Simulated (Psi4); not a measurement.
# doublet CHBr2F+ at 5 levels

We compute a comparison of 5 runs (UHF/3-21G, U-wB97X-V/6-31G*, UB3LYP/6-31G*, UHSE06/6-31G*, UTPSSh/6-31G*) of doublet CHBr2F+. 

The calculation is run with Psi4 1.11.

## 1. The molecule

CHBr2F+ has 5 atoms, charge +1, and is taken as a doublet. As SMILES of the parent species, `FC(Br)Br`. Geometry: relaxed at PBE0-D4/def2-TZVP. That shape belongs to the parent species and isn't relaxed for this state.

Bond lengths: F1–C2 1.338 Å, C2–Br3 1.927 Å, C2–Br4 1.927 Å, C2–H5 1.087 Å. Angles: F1–C2–Br3 109.7°, F1–C2–Br4 109.7°, Br3–C2–Br4 112.1°, F1–C2–H5 110.1°, Br3–C2–H5 107.6°, Br4–C2–H5 107.6°.

## 2. A single-point energy at UHF/3-21G (run 1)

chbr2f.json

```json
{
  "schema_name": "qcschema_input",
  "schema_version": 1,
  "molecule": {
    "schema_name": "qcschema_molecule",
    "schema_version": 2,
    "symbols": ["F", "C", "Br", "Br", "H"],
    "geometry": [-1.13557422, -0.34929698, 2.38746109, -0.08575577, 0.22807105, 0.16153379, 3.35031434, -0.97555221, 0.07900945, -2.092078, -1.16841766, -2.5378266, -0.03690635, 2.26521471, -0.09017773],
    "molecular_charge": 1,
    "molecular_multiplicity": 2,
    "fix_symmetry": "c1",
    "fix_com": true,
    "fix_orientation": true
  },
  "driver": "energy",
  "model": {
    "method": "scf",
    "basis": "3-21G"
  },
  "keywords": {
    "reference": "uhf",
    "puream": true,
    "e_convergence": 1e-09,
    "d_convergence": 1e-08,
    "scf_type": "pk",
    "maxiter": 100,
    "scf_properties": ["LOWDIN_CHARGES", "WIBERG_LOWDIN_INDICES", "MAYER_INDICES"]
  }
}
```

On the command line:

```sh
psi4 --qcschema chbr2f.json -n 1 --memory 2200MB
```

stdout:

```text
[...]
  Running in c1 symmetry.
[...]
  Nuclear repulsion =  483.601909104959361
[...]
  Multiplicity = 2
[...]
  Nalpha       = 43
  Nbeta        = 42
[...]
    Number of basis functions: 64
[...]
   @UHF iter   1: -5256.50018297419047   -2.66496e+00   1.07127e-02 DIIS/ADIIS
[...]
   @UHF iter  26: -5256.78959513487553    1.90994e-11   4.08860e-09 DIIS
[...]
   @S^2 Observed:                7.703305647E-01
[...]
  @UHF Final Energy: -5256.78959513487553
   => Energetics <=
    Nuclear Repulsion Energy =            483.6019091049593612
    One-Electron Energy =               -8272.0831624620805087
    Two-Electron Energy =                2531.6916582222461329
    Total Energy =                      -5256.7895951348746166
  UHF NO Occupations:
  HONO-2 :   41  A 1.9993097
  HONO-1 :   42  A 1.9907307
[...]
 Multipole Moments:
 ------------------------------------------------------------------------------------
     Multipole            Electronic (a.u.)      Nuclear  (a.u.)        Total (a.u.)
 ------------------------------------------------------------------------------------
 L = 1.  Multiply by 2.5417464519 to convert [e a0] to [Debye]
 Dipole X            :        -32.6241316           33.2666630            0.6425314
 Dipole Y            :         74.2404859          -74.5489773           -0.3084914
 Dipole Z            :         62.3788181          -63.6924254           -1.3136073
 Magnitude           :                                                    1.4945159
[...]
```

The result, in JSON:

```text
{
 "driver": "energy",
 "model": {
  "method": "scf",
  "basis": "3-21G"
 },
 "success": true,
 "return_result": -5256.7895951348755,
 "properties": {
  "calcinfo_nbasis": 64,
  "calcinfo_nmo": 64,
  "calcinfo_nalpha": 43,
  "calcinfo_nbeta": 42,
  "calcinfo_natom": 5,
  "nuclear_repulsion_energy": 483.60190910495936,
  "return_energy": -5256.7895951348755,
  "scf_one_electron_energy": -8272.08316246208,
  "scf_two_electron_energy": 2531.691658222246,
  "scf_dipole_moment": [0.6425313681093172, -0.3084913806992944, -1.3136073326635298],
  "scf_total_energy": -5256.7895951348755,
  "scf_iterations": 26
 }
}
```

Wall time 2.5 s (1 thread of Intel Xeon 6975P-C (Granite Rapids), shared host); peak memory 0.22 GiB.

## 3. A single-point energy at U-wB97X-V/6-31G(d) (spherical functions) (run 2)

chbr2f.xyz

```xyz
5
CHBr2F
F     -0.600920    -0.184840     1.263390
C     -0.045380     0.120690     0.085480
Br     1.772910    -0.516240     0.041810
Br    -1.107080    -0.618300    -1.342960
H     -0.019530     1.198700    -0.047720
```

chbr2f.py

```python
import psi4

psi4.set_memory('2200 MB')
psi4.set_num_threads(1)
psi4.core.set_output_file('psi4.out', False)

with open('chbr2f.xyz') as f:
    atoms = ''.join(f.readlines()[2:])
mol = psi4.geometry('1 2\n' + atoms + 'symmetry c1\nno_reorient\nno_com')

psi4.set_options({
    'basis': '6-31G*',
    'reference': 'uks',
    'puream': True,
    'e_convergence': 1e-09,
    'd_convergence': 1e-08,
    'scf_type': 'pk',
    'dft_radial_points': 99,
    'dft_spherical_points': 590,
    'maxiter': 100,
})

e = psi4.energy('WB97X-V', molecule=mol)
print('E =', round(e, 9))
for k, v in sorted(psi4.core.scalar_variables().items()):
    print(f'{k:45s} {v:18.10f}')
```

On the command line:

```sh
python chbr2f.py
```

psi4.out:

```text
[...]
  Running in c1 symmetry.
[...]
  Nuclear repulsion =  483.601908920114113
[...]
  Multiplicity = 2
[...]
  Nalpha       = 43
  Nbeta        = 42
[...]
    Number of basis functions: 94
[...]
   @UKS iter   1: -5284.72340916778739   -2.20255e+00   2.07087e-02 ADIIS/DIIS
[...]
   @UKS iter  23: -5285.29121442146698    1.45519e-11   9.17626e-09 DIIS
[...]
   @S^2 Observed:                7.571406061E-01
[...]
  @UKS Final Energy: -5285.29121442146698
   => Energetics <=
    Nuclear Repulsion Energy =            483.6019089201141128
    One-Electron Energy =               -8296.7745322135233437
    Two-Electron Energy =                2681.8951741631394725
    DFT Exchange-Correlation Energy =    -154.3668263711620909
    Empirical Dispersion Energy =           0.0000000000000000
    VV10 Nonlocal Energy =                  0.3530610799645766
    Total Energy =                      -5285.2912144214678847
[...]
 Multipole Moments:
 ------------------------------------------------------------------------------------
     Multipole            Electronic (a.u.)      Nuclear  (a.u.)        Total (a.u.)
 ------------------------------------------------------------------------------------
 L = 1.  Multiply by 2.5417464519 to convert [e a0] to [Debye]
 Dipole X            :        -32.7634847           33.2666631            0.5031784
 Dipole Y            :         74.1717518          -74.5489776           -0.3772257
 Dipole Z            :         62.6739344          -63.6924254           -1.0184910
 Magnitude           :                                                    1.1970011
[...]
```

On the terminal:

```text
E = -5285.291214421
CURRENT ENERGY                                  -5285.2912144215
CURRENT REFERENCE ENERGY                        -5285.2912144215
DD SOLVATION ENERGY                                 0.0000000000
DFT FUNCTIONAL TOTAL ENERGY                     -5285.2912144215
DFT TOTAL ENERGY                                -5285.2912144215
DFT VV10 ENERGY                                     0.3530610800
DFT XC ENERGY                                    -154.3668263712
GRID ELECTRONS ALPHA                               42.9999999078
GRID ELECTRONS BETA                                41.9999998939
GRID ELECTRONS TOTAL                               84.9999998017
NUCLEAR REPULSION ENERGY                          483.6019089201
ONE-ELECTRON ENERGY                             -8296.7745322135
PCM POLARIZATION ENERGY                             0.0000000000
PE ENERGY                                           0.0000000000
SCF ITERATION ENERGY                            -5285.2912144215
SCF ITERATIONS                                     23.0000000000
SCF TOTAL ENERGY                                -5285.2912144215
TWO-ELECTRON ENERGY                              2681.8951741631
XC GRID RADIAL POINTS                              99.0000000000
XC GRID SPHERICAL POINTS                          590.0000000000
XC GRID TOTAL POINTS                           271721.0000000000
```

It took 74 s on 1 thread of Intel Xeon 6975P-C (Granite Rapids), shared host; peak memory 0.95 GiB.

Runs 3 to 4 aren't shown in full; the table further down has their settings and results.

## 4. Energy and gradient at UTPSSh/6-31G(d) (spherical functions) (run 5)

chbr2f.xyz is that of step 3.

chbr2f.py

```python
import psi4

psi4.set_memory('2200 MB')
psi4.set_num_threads(1)
psi4.core.set_output_file('psi4.out', False)

with open('chbr2f.xyz') as f:
    atoms = ''.join(f.readlines()[2:])
m = psi4.geometry('1 2\n' + atoms + 'symmetry c1\nno_reorient\nno_com')

options = {'basis': '6-31G*', 'reference': 'uks', 'puream': True, 'e_convergence': 1e-09, 'd_convergence': 1e-08, 'scf_type': 'pk', 'dft_radial_points': 99, 'dft_spherical_points': 590, 'maxiter': 100}
psi4.set_options(options)

energy_value, wavefunction = psi4.gradient('tpssh', return_wfn=True)
print('gradient / Eh bohr^-1')
print(energy_value.np.round(6))
print(f'energy = {wavefunction.energy():.10f} Eh')
for k, v in sorted(psi4.core.scalar_variables().items()):
    print(f'{k:45s} {v:18.10f}')
```

On the command line:

```sh
python chbr2f.py
```

psi4.out:

```text
[...]
  Running in c1 symmetry.
[...]
  Nuclear repulsion =  483.601908920114113
[...]
  Multiplicity = 2
[...]
  Nalpha       = 43
  Nbeta        = 42
[...]
    Number of basis functions: 94
[...]
   @UKS iter   1: -5285.19700954667405   -2.10526e+00   2.13264e-02 ADIIS/DIIS
[...]
   @UKS iter  16: -5285.66840479773600   -1.81899e-12   5.38380e-09 DIIS
[...]
   @S^2 Observed:                7.531767791E-01
[...]
  @UKS Final Energy: -5285.66840479773600
   => Energetics <=
    Nuclear Repulsion Energy =            483.6019089201141128
    One-Electron Energy =               -8296.1827306067607424
    Two-Electron Energy =                2705.8381150941695523
    DFT Exchange-Correlation Energy =    -178.9256982052601757
    Empirical Dispersion Energy =           0.0000000000000000
    VV10 Nonlocal Energy =                  0.0000000000000000
    Total Energy =                      -5285.6684047977369119
[...]
  -Total Gradient:
     Atom            X                  Y                   Z
    ------   -----------------  -----------------  -----------------
       1       -0.003400238285     0.002148131483     0.006913545657
       2        0.014624573589    -0.023003100164    -0.028721907977
       3       -0.003649158981     0.011174126224     0.010645999099
       4       -0.006676661713     0.011066609009     0.009190399419
       5       -0.000892591687    -0.001399240279     0.001960638573
[...]
```

On the terminal:

```text
gradient / Eh bohr^-1
[[-0.0034    0.002148  0.006914]
 [ 0.014625 -0.023003 -0.028722]
 [-0.003649  0.011174  0.010646]
 [-0.006677  0.011067  0.00919 ]
 [-0.000893 -0.001399  0.001961]]
energy = -5285.6684047977 Eh
CURRENT ENERGY                                  -5285.6684047977
CURRENT REFERENCE ENERGY                        -5285.6684047977
DD SOLVATION ENERGY                                 0.0000000000
DFT FUNCTIONAL TOTAL ENERGY                     -5285.6684047977
DFT TOTAL ENERGY                                -5285.6684047977
DFT VV10 ENERGY                                     0.0000000000
DFT XC ENERGY                                    -178.9256982053
GRID ELECTRONS ALPHA                               42.9999999065
GRID ELECTRONS BETA                                41.9999999012
GRID ELECTRONS TOTAL                               84.9999998077
NUCLEAR REPULSION ENERGY                          483.6019089201
ONE-ELECTRON ENERGY                             -8296.1827306068
PCM POLARIZATION ENERGY                             0.0000000000
PE ENERGY                                           0.0000000000
SCF ITERATION ENERGY                            -5285.6684047977
SCF ITERATIONS                                     16.0000000000
SCF TOTAL ENERGY                                -5285.6684047977
TWO-ELECTRON ENERGY                              2705.8381150942
XC GRID RADIAL POINTS                              99.0000000000
XC GRID SPHERICAL POINTS                          590.0000000000
XC GRID TOTAL POINTS                           271721.0000000000
```

Run time: 44 s. Hardware: 1 thread of Intel Xeon 6975P-C (Granite Rapids), shared host; peak memory 1 GiB.

## 5. All runs side by side

```csv
run,level,properties,integration grid,energy (Eh),HOMO energy (eV),LUMO energy (eV),⟨S²⟩,wall time
1,UHF/3-21G,"(lowdin, wiberg, mayer)",–,-5256.789595,-15.58,-10.64,0.770,2.5 s
2,U-wB97X-V/6-31G* (spherical functions),–,99 radial × 590 angular,-5285.291214,-16.15,-11.58,0.757,74 s
3,UB3LYP/6-31G* (spherical functions),–,99 radial × 590 angular,-5285.886185,-14.70,-13.02,0.754,24 s
4,UHSE06/6-31G* (spherical functions),–,99 radial × 590 angular,-5285.075023,-14.50,-13.22,0.755,42 s
5,UTPSSh/6-31G* (spherical functions),–,99 radial × 590 angular,-5285.668405,-14.33,-13.25,0.753,44 s
```

## 6. Summary of results

| quantity | value |
| --- | --- |
| run 5: total energy | -5285.66840 Eh |
| run 5: HOMO energy (highest over α and β) | -14.33 eV |
| run 5: LUMO energy (lowest over α and β) | -13.25 eV |
| run 5: ⟨S²⟩ | 0.753 |
| run 5: largest force on an atom | 2.036 eV/Å |

In words: Totals of different functionals can't be ranked against each other. All runs together took 3.1 min, the longest 74 s.
